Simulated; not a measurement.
# LaNbO3: a trial structure relaxed, part 3 of 3

Aim: relax a trial structure of LaNbO3 and see where it ends.

DFT PBE, scalar-relativistic, plane waves, PAW. Earlier steps stand in the parts before.

## 5. Changing settings: mp_grid.grid [2, 2, 2]

input.yaml reads:

```yaml
crystal:
  lattice:
    - [4.652177153, -4.7884881488, 0.0]
    - [4.652177153, 4.7884881488, 0.0]
    - [0.0, 0.0, 6.3946801439]
  atoms:
    - { symbol: La, position: [0.6323740778, 0.3676259222, 0.25] }
    - { symbol: La, position: [0.3676259222, 0.6323740778, 0.75] }
    - { symbol: Nb, position: [0.0, 0.0, 0.0] }
    - { symbol: Nb, position: [0.0, 0.0, 0.5] }
    - { symbol: O, position: [0.1975665558, 0.1975665558, 0.0] }
    - { symbol: O, position: [0.8024334442, 0.8024334442, 0.5] }
    - { symbol: O, position: [0.8024334442, 0.8024334442, 0.0] }
    - { symbol: O, position: [0.1975665558, 0.1975665558, 0.5] }
    - { symbol: O, position: [0.5, 0.5, 0.0] }
    - { symbol: O, position: [0.5, 0.5, 0.5] }
basis:
  ecutwfc: 420
kpoints:
  mp_grid: { grid: [2, 2, 2] }
hamiltonian:
  xc: pbe
scf:
  occupations: { method: gaussian, width: 0.1 }
output:
  forces: true
  eigenvalues: true
  stress: true
```

Command:

```bash
> dft run input.yaml --threads 1 --pin off --max-ram 2560MiB --backend cpu --events-out ev --progress --plain --runs-dir out
```

The log of the run, shortened:

```text
Warning: RAYON_NUM_THREADS=1 ignored (pool sized by the plan → 1); use --threads N
[...]
Pseudopotentials: kind: paw
Pseudopotential: La, paw, valence charge 11, recommended cutoff 420 eV (normal), La.paw
Pseudopotential: Nb, paw, valence charge 13, recommended cutoff 420 eV (normal), Nb.paw
Pseudopotential: O, paw, valence charge 6, recommended cutoff 420 eV (normal), O.paw
Functional definition: PBE
[...]
Crystal: 10 atoms, lattice volume = 284.907 Å³
[...]
  atom   5  O     -0.05281450     0.00000000    -0.00000000
  atom   6  O      0.05281450     0.00000000    -0.00000000
  atom   7  O      0.05281450     0.00000000     0.00000000
  atom   8  O     -0.05281450     0.00000000     0.00000000
[...]
--- Stress (GPa, compression-positive) ---
        0.348332      -0.000000       0.000000
       -0.000000       0.129910      -0.000000
        0.000000      -0.000000       0.514106
  P = ⅓ Tr σ = 0.3308 GPa (3.308 kbar)
--- Band table (eV; the first three rows and the last of 6) ---
[...]
```

It took 14 s on 1 thread of Arm Neoverse N1, shared host; peak memory 0.57 GiB.

```tsv
run	ending	energy change	pressure (GPa)	gap (eV)	force (eV/Å)	cycles	time
step 4	converged	0	0.0	0.00	0.00	-	13 min
variant	converged	+28.7 meV/atom	0.3	0.00	0.21	11	14 s
```

Changing the k-point mesh moves the energy by +28.7 meV/atom, and the pressure goes from 0.0 to 0.3 GPa and the largest force goes from 0.00 to 0.21 eV/Å. The energy is not variational in the mesh, so the sign tells nothing. The variant is not converged in its settings.

## 6. Summary of results

What follows sums up all 3 parts. Changes of volume or cell count from the first structure of part 1.

```
                                                              quantity                                                                      value
                                symmetry at the end (tolerance 0.05 Å)                                                  space group Cmcm (No. 63)
                                                     conventional cell  a = 9.304 Å, b = 9.577 Å, c = 6.395 Å, α = 90.00°, β = 90.00°, γ = 90.00°
                                                                volume                                                              28.49 Å³/atom
energy over the elements (uncorrected; H, N, O, F and Cl as molecules)                                                              -1.41 eV/atom
                                                       gap on the mesh                                                               none (metal)
```

In words: The space group Cmcm (No. 63) is kept, and the volume per atom grows by 85.4 % from the first guess. It lies below the elements, which doesn't yet make it stable: competing phases were not computed in this session. No finished test with a distortion of lower symmetry is shown, so the end may be a saddle point. Spin-orbit coupling is left out for La. Some metallic runs here have no spin polarisation while others do, so their energies compare only roughly. Other magnetic orders were not searched.
